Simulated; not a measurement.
# CsI2: one candidate of a structure search, part 2 of 2

Where does this trial cell of CsI2 go when cell and atoms are let free?

DFT PBE, scalar-relativistic, plane waves, PAW.

## 4. Final relaxation

The end of the coarse run is made exact in the group found at a tolerance of 0.06 Å and reduced to its primitive cell.

Contents of input.yaml:

```yaml
crystal:
  lattice:
    - [5.9662707796, 0.0, 0.0]
    - [-2.9831353898, 5.166942061, 0.0]
    - [0.0, 0.0, 4.9180299585]
  atoms:
    - { symbol: Cs, position: [0.0, 0.0, 0.0] }
    - { symbol: I, position: [0.3333333333, 0.6666666667, 0.5] }
    - { symbol: I, position: [0.6666666667, 0.3333333333, 0.5] }
basis:
  ecutwfc: 420
kpoints:
  mp_grid: { grid: [12, 12, 10] }
hamiltonian:
  xc: pbe
scf:
  occupations: { method: gaussian, width: 0.1 }
output:
  forces: true
  stress: true
  eigenvalues: true
relax:
  adjacent_minimum: "off"
  f_tol: 0.01
  max_steps: 80
  cell: { stress_tol: 0.05 }
```

On the command line:

```sh
$ dft run input.yaml --threads 1 --pin off --max-ram 2560MiB --backend cpu --events-out ev --progress --plain --runs-dir out
```

Standard output, cut to the lines that bear on the results:

```text
Warning: RAYON_NUM_THREADS=1 ignored (pool sized by the plan → 1); use --threads N
[...]
Pseudopotentials: kind: paw
Pseudopotential: Cs, paw, valence charge 9, recommended cutoff 420 eV (normal), Cs.paw
Pseudopotential: I, paw, valence charge 17, recommended cutoff 420 eV (normal), I.paw
Functional definition: PBE
[...]
Crystal: 3 atoms, lattice volume = 151.610 Å³
Basis set: ecut = 420 eV, 2921 PW (Γ), exchange–correlation on 80×80×72 points (8 copies of the dense FFT grid, shifted against one another)
Bands: 26, of which v1, the nominal top of the filled ones, is band 22 counted from 1 (21 counted from 0)
Symmetry: 24 space group operations
Space group: P6/mmm (ITA 191), of the structure as read, at distance tolerance 5.3e-5 Å
k-points: 114 of 1440
[...]
SCF iter   1: F=—  HF=-20699.200080 eV  |F-HF|=—  |Δ(HF+E_count)|=         —  Δρ=1.05e-3  dr2=1.89e-3  ethr=1.77e-3  ⟨swp⟩=8.0  Hψ=14467  notcnv=0
[...]
--- Stress (GPa, compression-positive) ---
        0.016114      -0.000000       0.000000
       -0.000000       0.016114      -0.000000
        0.000000      -0.000000       0.016712
  P = ⅓ Tr σ = 0.0163 GPa (0.163 kbar)
--- Band table (eV; the first three rows and the last of 114) ---
[... band rows left out ...]
[...]
--- Relaxed structure (3 steps of the walk, 3 accepted, 1 SCFs on fresh bases) ---
  F+E_penalty+E_count = -20699.20419277 eV   max|allowed force component| = 3.672e-17 eV/Å   (the final SCF, on the basis selected at the relaxed cell)
  cell:  # Å, volume = 154.1289 Å³
    - [6.0320243284248924, 2.2985974928761506e-33, -8.978896456547463e-36]
    - [-3.0160121642124462, 5.223886304661725, 2.455439735371994e-34]
    - [-7.401353944329256e-36, 2.294419722742069e-34, 4.891334881566168]
  atoms:
    - { symbol: Cs, position: [-1.5215597068206386e-34, 5.435802845104371e-35, 0.0] }
    - { symbol: I, position: [0.3333333333333333, 0.6666666666666666, 0.49999999999999994] }
    - { symbol: I, position: [0.6666666666666666, 0.3333333333333333, 0.49999999999999994] }
```

Wall time 2.1 min (1 thread of Intel Xeon Platinum 8259CL at 2.50GHz (Skylake/Cascade Lake), shared host); peak memory 0.72 GiB.

The steps of the relaxation:

```csv
step,E - E(step 1) (eV/cell),largest force component (eV/Å),pressure (GPa),volume (Å³)
1,0.0000,0.0000,0.28,151.61
2,-0.0032,0.0000,0.16,152.75
3,-0.0044,0.0000,0.02,154.13
4,-0.0046,0.0000,0.02,154.13
```

Step 1 is the start. Step 4 repeats the geometry before it on a plane-wave basis chosen anew for that cell, so its energy need not be comparable with the rows above.

|  | before | after | change |
| --- | --- | --- | --- |
| a (Å) | 5.966 | 6.032 | +1.1 % |
| b (Å) | 5.966 | 6.032 | +1.1 % |
| c (Å) | 4.918 | 4.891 | -0.5 % |
| volume (Å³/atom) | 50.54 | 51.38 | +1.7 % |
| shortest distance (Å) | 3.445 | 3.483 | +1.1 % |
| space group (0.01 Å) | P6/mmm | P6/mmm | same |

Forces and stress were held to the start's 24 operations: a distortion of lower symmetry was not tested.

## 5. Summary of results

This closing draws on all 2 parts. Changes of volume or cell count from the first structure of part 1.

| quantity | value |
| --- | --- |
| symmetry at the end (tolerance 0.05 Å) | space group P6/mmm (No. 191) |
| conventional cell | a = 6.032 Å, b = 6.032 Å, c = 4.891 Å, α = 90.00°, β = 90.00°, γ = 120.00° |
| volume | 51.38 Å³/atom |
| energy over the elements | -0.87 eV/atom |
| gap on the mesh | none (metal) |

In words: The space group P6/mmm (No. 191) is kept, and the volume per atom grows by 4.0 % from the first guess. A negative formation energy is needed for stability but isn't enough; other structures and compounds were not set against it here. No finished test with a distortion of lower symmetry is shown, so the end may be a saddle point. The runs treat I without spin-orbit coupling. The final runs have no spin polarisation, so a magnetic state may lie lower.
